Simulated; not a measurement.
This script makes vertical spin-state energies of CH₅ClNSi, SMILES CN[SiH]Cl with the DFT code, driven from Python.

`spin.py`
```python
import dft

system = (
    dft.Crystal.molecule()
    .atom('C', (0.3924, 0.8431, -0.8409))
    .atom('N', (0.5467, -0.1467, 0.1509))
    .atom('Si', (-0.5408, -0.4528, 1.4394))
    .atom('Cl', (-2.1375, -1.2727, 0.6715))
    .atom('H', (-0.5513, 0.6894, -1.4689))
    .atom('H', (0.2593, 1.8962, -0.3977))
    .atom('H', (1.2281, 0.9161, -1.5292))
    .atom('H', (0.7525, -1.0122, -0.3312))
    .atom('H', (0.1391, -1.5066, 2.289))
)

calc = (
    system.calculation()
    .basis(gaussian='aug-cc-pVDZ')
    .functional('r2scan')
    .scf(lower_state_search='off')
)
found = {}
for unpaired in [1, 3]:
    data = calc.spin('collinear', total=unpaired).run(threads=1).report
    s = unpaired / 2
    found[unpaired] = data['free_energy_ev']
    print(f'2S+1 = {unpaired + 1}: E = {found[unpaired]:.5f} eV, <S^2> = {abs(data["mean_field"]["state"]["spin_squared"]):.3f} (pure state {s * (s + 1):.2f})')
lowest = min(found, key=found.get)
for unpaired, e in found.items():
    print(f'multiplicity {unpaired + 1}: {(e - found[lowest]):.3f} eV above the lowest')
```

Which spin state is lowest at this geometry, and how far above lie the others?

In order: multiplicity 2 (+0.00 eV) and multiplicity 4 (+5.37 eV), all at the one geometry.

The run itself:

```console
$ python spin.py
2S+1 = 2: E = -23006.10433 eV, <S^2> = 0.753 (pure state 0.75)
2S+1 = 4: E = -23000.73812 eV, <S^2> = 3.759 (pure state 3.75)
multiplicity 2: 0.000 eV above the lowest
multiplicity 4: 5.366 eV above the lowest
```

What to keep in mind:
- These settings explore the input space; basis and method may be short of convergence.
- The geometry is a force-field or estimated start, not a minimum of this method, and the basis set is short of its limit. All parts are taken at fixed geometry, without zero-point energy.
- The species is open-shell (spin multiplicity 2).
- Timing: 38 s on 1 thread of Arm Neoverse N1 (shared host), peak memory 0.27 GiB.
